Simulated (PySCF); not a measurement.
# One shape, several levels: RbI (SMILES [Rb][I])

We compute a comparison of 6 runs (BLYP/def2-TZVPP, M06-2X/def2-TZVPP, TPSS/def2-TZVPP, r2SCAN/def2-TZVPP, revPBE/def2-TZVPP, wB97X/def2-TZVPP) of RbI. 

Program for the calculation: PySCF 2.14.0.

2 further runs of the same task are left out: 2 set aside as unsound or not needed.

## (1) The structure to begin with

The species is RbI (2 atoms), meant as a singlet with charge 0. SMILES: `[Rb][I]`. The bond length is the measured one.

Bond lengths: Rb1–I2 3.177 Å.

## (2) A single-point energy at BLYP/def2-TZVPP (core potential) (run 1)

input.py

```python
from pyscf import gto, dft

mol = gto.M(
    atom='''
Rb       0.000000       0.000000       0.000000
I        0.000000       0.000000       3.176879
''',
    spin=0,
    charge=0,
    max_memory=1860,
    ecp='def2-svp',
    verbose=3,
    basis='def2-tzvpp',
)

mf = dft.RKS(mol)
mf.xc = 'blyp'
mf.grids.level = 5
mf.conv_tol = 1e-10
mf.kernel()
if not mf.converged:
    mf = mf.newton().run(mf.mo_coeff, mf.mo_occ)

energy = mf.e_tot
print('E = %.10f Eh' % energy)
```

Command:

```console
$ OMP_NUM_THREADS=1 python input.py
```

The log of the run:

```text
converged SCF energy = -321.79698483767
E = -321.7969848377 Eh
```

Wall time 9.9 s (1 thread of Intel Xeon at 2.70GHz, shared host); peak memory 0.42 GiB.

## (3) A single-point energy at M06-2X/def2-TZVPP (core potential) (run 2)

job.py

```python
from pyscf import gto, dft

mol = gto.Mole()
mol.atom = '''
Rb     0.000000     0.000000     0.000000
I      0.000000     0.000000     6.003431
'''
mol.max_memory = 1860
mol.charge = 0
mol.verbose = 3
mol.ecp = 'def2-svp'
mol.basis = 'def2-tzvpp'
mol.spin = 0
mol.unit = 'bohr'
mol.build()

mf = dft.RKS(mol, xc='m06-2x')
mf.conv_tol = 1e-10
mf.grids.level = 5
mf.kernel()
if not mf.converged:
    mf = mf.newton().run(mf.mo_coeff, mf.mo_occ)

e_final = mf.e_tot
print('E = %.10f Eh' % e_final)
```

Command:

```console
$ OMP_NUM_THREADS=1 python job.py
```

The log of the run:

```text
converged SCF energy = -321.757297102809
E = -321.7572971028 Eh
```

Wall time 15 s (1 thread of Intel Xeon at 2.70GHz, shared host); peak memory 0.47 GiB.

Run 3 isn't shown in full; the table further down has it.

## (4) The energy at r2SCAN/def2-TZVPP (core potential) (run 4)

input.xyz

```xyz
2
IRb
Rb     0.000000     0.000000     0.000000
I      0.000000     0.000000     3.176879
```

calc.py

```python
from pyscf import gto, dft

mol = gto.M(
    atom='input.xyz',
    basis='def2-tzvpp',
    spin=0,
    ecp={'Rb': 'def2-svp', 'I': 'def2-svp'},
    charge=0,
    verbose=3,
    max_memory=1860,
)

mf = dft.RKS(mol, xc='r2scan')
mf.conv_tol = 1e-10
mf.grids.level = 5
mf.kernel()
if not mf.converged:
    mf = mf.newton().run(mf.mo_coeff, mf.mo_occ)

energy = mf.e_tot
print('Final energy', energy)
```

Command:

```console
$ OMP_NUM_THREADS=1 python calc.py
```

The log of the run:

```text
converged SCF energy = -322.01857760613
Final energy -322.0185776061298
```

Run time: 16 s. Hardware: 1 thread of Intel Xeon at 2.70GHz, shared host; peak memory 0.47 GiB.

Run 5 isn't shown in full; the table further down has it.

## (5) The energy at wB97X/def2-TZVPP (core potential) (run 6)

calc.py

```python
from pyscf import gto, dft

mol = gto.Mole()
mol.atom = '''
Rb   0.000000   0.000000   0.000000
I    0.000000   0.000000   3.176879
'''
mol.basis = 'def2-tzvpp'
mol.max_memory = 1860
mol.verbose = 3
mol.ecp = 'def2-svp'
mol.build()

myscf = dft.RKS(mol, xc='wb97x')
myscf.grids.level = 5
myscf.conv_tol = 1e-10
myscf.kernel()
if not myscf.converged:
    myscf = myscf.newton().run(myscf.mo_coeff, myscf.mo_occ)

e_final = myscf.e_tot
print('E = %.10f Eh' % e_final)
```

Command:

```console
$ OMP_NUM_THREADS=1 python calc.py
```

The log of the run:

```text
converged SCF energy = -321.944319961148
E = -321.9443199611 Eh
```

Run time: 23 s. Hardware: 1 thread of Intel Xeon at 2.70GHz, shared host; peak memory 0.42 GiB.

## (6) All runs side by side

```csv
run,level,energy (Eh),dipole moment (D),HOMO energy (eV),LUMO energy (eV),wall time
1,BLYP/def2-TZVPP (core potential),-321.796985,10.96,-4.24,-2.05,9.9 s
2,M06-2X/def2-TZVPP (core potential),-321.757297,11.70,-6.45,-1.46,15 s
3,TPSS/def2-TZVPP (core potential),-321.777015,11.29,-4.44,-1.88,15 s
4,r2SCAN/def2-TZVPP (core potential),-322.018578,11.66,-4.57,-1.29,16 s
5,revPBE/def2-TZVPP (core potential),-321.950437,11.06,-4.34,-2.06,10 s
6,wB97X/def2-TZVPP (core potential),-321.944320,11.92,-7.52,-0.18,23 s
```

## (7) Results

| quantity | value |
| --- | --- |
| run 6: total energy | -321.94432 Eh |
| run 6: dipole moment | 11.92 D |
| run 6: HOMO energy | -7.52 eV |
| run 6: LUMO energy | -0.18 eV |
| run 6: HOMO–LUMO gap | 7.34 eV |

In words: The dipole moment (its size) runs from 10.96 D (BLYP/def2-TZVPP) to 11.92 D (wB97X/def2-TZVPP). The HOMO–LUMO gap runs from 2.19 eV (BLYP/def2-TZVPP) to 7.34 eV (wB97X/def2-TZVPP). Totals of different functionals can't be ranked against each other. All runs together took 90 s, the longest 23 s.
